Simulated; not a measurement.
# YReF3: a trial structure relaxed, part 2 of 2

Aim: relax a trial structure of YReF3 and see where it ends.

DFT PBE, scalar-relativistic, plane waves, PAW. The steps go on from the part before.

## 4. Relaxation on the finer mesh

The end of the coarse run is made exact in the group found at a tolerance of 0.06 Å and reduced to its primitive cell.

input.yaml reads:

```yaml
crystal:
  lattice:
    - [4.5136050208, 0.0, 0.0]
    - [0.0, 4.5136050208, 0.0]
    - [0.0, 0.0, 4.5136050208]
  atoms:
    - { symbol: "Y", position: [0.5, 0.5, 0.5] }
    - { symbol: Re, position: [0.0, 0.0, 0.0], spin: 4.6 }
    - { symbol: F, position: [0.5, 0.5, 0.0] }
    - { symbol: F, position: [0.0, 0.5, 0.5] }
    - { symbol: F, position: [0.5, 0.0, 0.5] }
basis:
  ecutwfc: 420
kpoints:
  mp_grid: { grid: [8, 8, 8] }
hamiltonian:
  xc: pbe
scf:
  occupations: { method: gaussian, width: 0.1 }
output:
  forces: true
  stress: true
  eigenvalues: true
  populations: true
magnetization:
  spin_polarized: true
relax:
  adjacent_minimum: "off"
  f_tol: 0.01
  max_steps: 80
  cell: { stress_tol: 0.05 }
```

On the command line:

```console
$ dft run input.yaml --threads 1 --pin off --max-ram 2560MiB --backend cpu --events-out ev --progress --plain --runs-dir out
```

The program printed, cut to the lines that bear on the results:

```text
Warning: RAYON_NUM_THREADS=1 ignored (pool sized by the plan → 1); use --threads N
[...]
Pseudopotentials: kind: paw
Pseudopotential: Y, paw, valence charge 11, recommended cutoff 420 eV (normal), Y.paw
Pseudopotential: Re, paw, valence charge 15, recommended cutoff 420 eV (normal), Re.paw
Pseudopotential: F, paw, valence charge 7, recommended cutoff 420 eV (normal), F.paw
Functional definition: PBE
[...]
Crystal: 5 atoms, lattice volume = 91.954 Å³
Basis set: ecut = 420 eV, 1791 PW (Γ), exchange–correlation on 64×64×64 points (8 copies of the dense FFT grid, shifted against one another)
Bands: 31, of which v1, the nominal top of the filled ones, is band 24 counted from 1 (23 counted from 0)
Symmetry: 48 space group operations
Space group: Pm-3m (ITA 221), of the structure as read, at distance tolerance 4.5e-5 Å
Magnetic group: BNS 221.92 (UNI 1594), of the structure as read, at distance tolerance 4.5e-5 Å
[...]
--- Band table (eV; the first three rows and the last of 70) ---
[...]
--- Relaxed structure (1 steps of the walk, 1 accepted, 1 SCFs on fresh bases) ---
  F+E_penalty+E_count = -17141.48867181 eV   max|allowed force component| = 1.210e-28 eV/Å   (the final SCF, on the basis selected at the relaxed cell)
  cell:  # Å, volume = 91.9540 Å³
    - [4.5136050208, 0.0, 0.0]
    - [0.0, 4.5136050208, 0.0]
    - [0.0, 0.0, 4.5136050208]
  atoms:
    - { symbol: Y, position: [0.49999999999999994, 0.49999999999999994, 0.49999999999999994] }
    - { symbol: Re, position: [0.0, 0.0, 0.0] }
    - { symbol: F, position: [0.49999999999999994, 0.49999999999999994, 0.0] }
    - { symbol: F, position: [0.0, 0.49999999999999994, 0.49999999999999994] }
    - { symbol: F, position: [0.49999999999999994, 0.0, 0.49999999999999994] }
--- Löwdin populations: 5 sites ---
  site symbol       q [e]    m [muB]
     0      Y      9.6996    -0.0067
     1     Re     14.7128     4.8966
     2      F      7.4875     0.0362
     3      F      7.4875     0.0362
     4      F      7.4875     0.0362
  spilling = 0.002663 (of n_electrons = 47.000000)
```

Run time: 18 s. Hardware: 1 thread of Intel Xeon 6975P-C (Granite Rapids), shared host; peak memory 0.55 GiB.

Step by step:

```
step  E - E(step 1) (eV/cell)  largest force component (eV/Å)  pressure (GPa)  volume (Å³)
   1                   0.0000                          0.0000           -0.01        91.95
   2                   0.0000                          0.0000           -0.01        91.95
```

Step 1 is the start. Step 2 repeats the geometry before it on a plane-wave basis chosen anew for that cell, so its energy need not be comparable with the rows above.

|  | before | after | change |
| --- | --- | --- | --- |
| a (Å) | 4.514 | 4.514 | 0.0 % |
| b (Å) | 4.514 | 4.514 | 0.0 % |
| c (Å) | 4.514 | 4.514 | 0.0 % |
| volume (Å³/atom) | 18.39 | 18.39 | 0.0 % |
| shortest distance (Å) | 2.257 | 2.257 | 0.0 % |
| space group (0.01 Å) | Pm-3m | Pm-3m | same |

Forces and stress were held to the start's 48 operations: a distortion of lower symmetry was not tested.

Per atom:

| atom | moment in the atom's sphere (μB) | Löwdin electrons |
| --- | --- | --- |
| Y1 | 0.00 | 9.70 |
| Re2 | 4.18 | 14.71 |
| F3 | 0.04 | 7.49 |
| F4 | 0.04 | 7.49 |
| F5 | 0.04 | 7.49 |

## 5. Outcome

What follows sums up all 2 parts. Changes of volume or cell count from the first structure of part 1.

| quantity | value |
| --- | --- |
| symmetry at the end (tolerance 0.05 Å) | space group Pm-3m (No. 221) |
| conventional cell | a = 4.514 Å, b = 4.514 Å, c = 4.514 Å, α = 90.00°, β = 90.00°, γ = 90.00° |
| volume | 18.39 Å³/atom |
| energy over the elements (uncorrected; H, N, O, F and Cl as molecules) | -1.59 eV/atom |
| gap on the mesh | none (metal) |
| total moment | 5.00 μB/cell |

In words: The space group Pm-3m (No. 221) is kept, and the volume per atom grows by 25.6 % from the first guess. A negative formation energy is needed for stability but isn't enough; other structures and compounds were not set against it here. No finished test with a distortion of lower symmetry is shown, so the end may be a saddle point. The runs treat Re without spin-orbit coupling. Other magnetic orders were not searched.
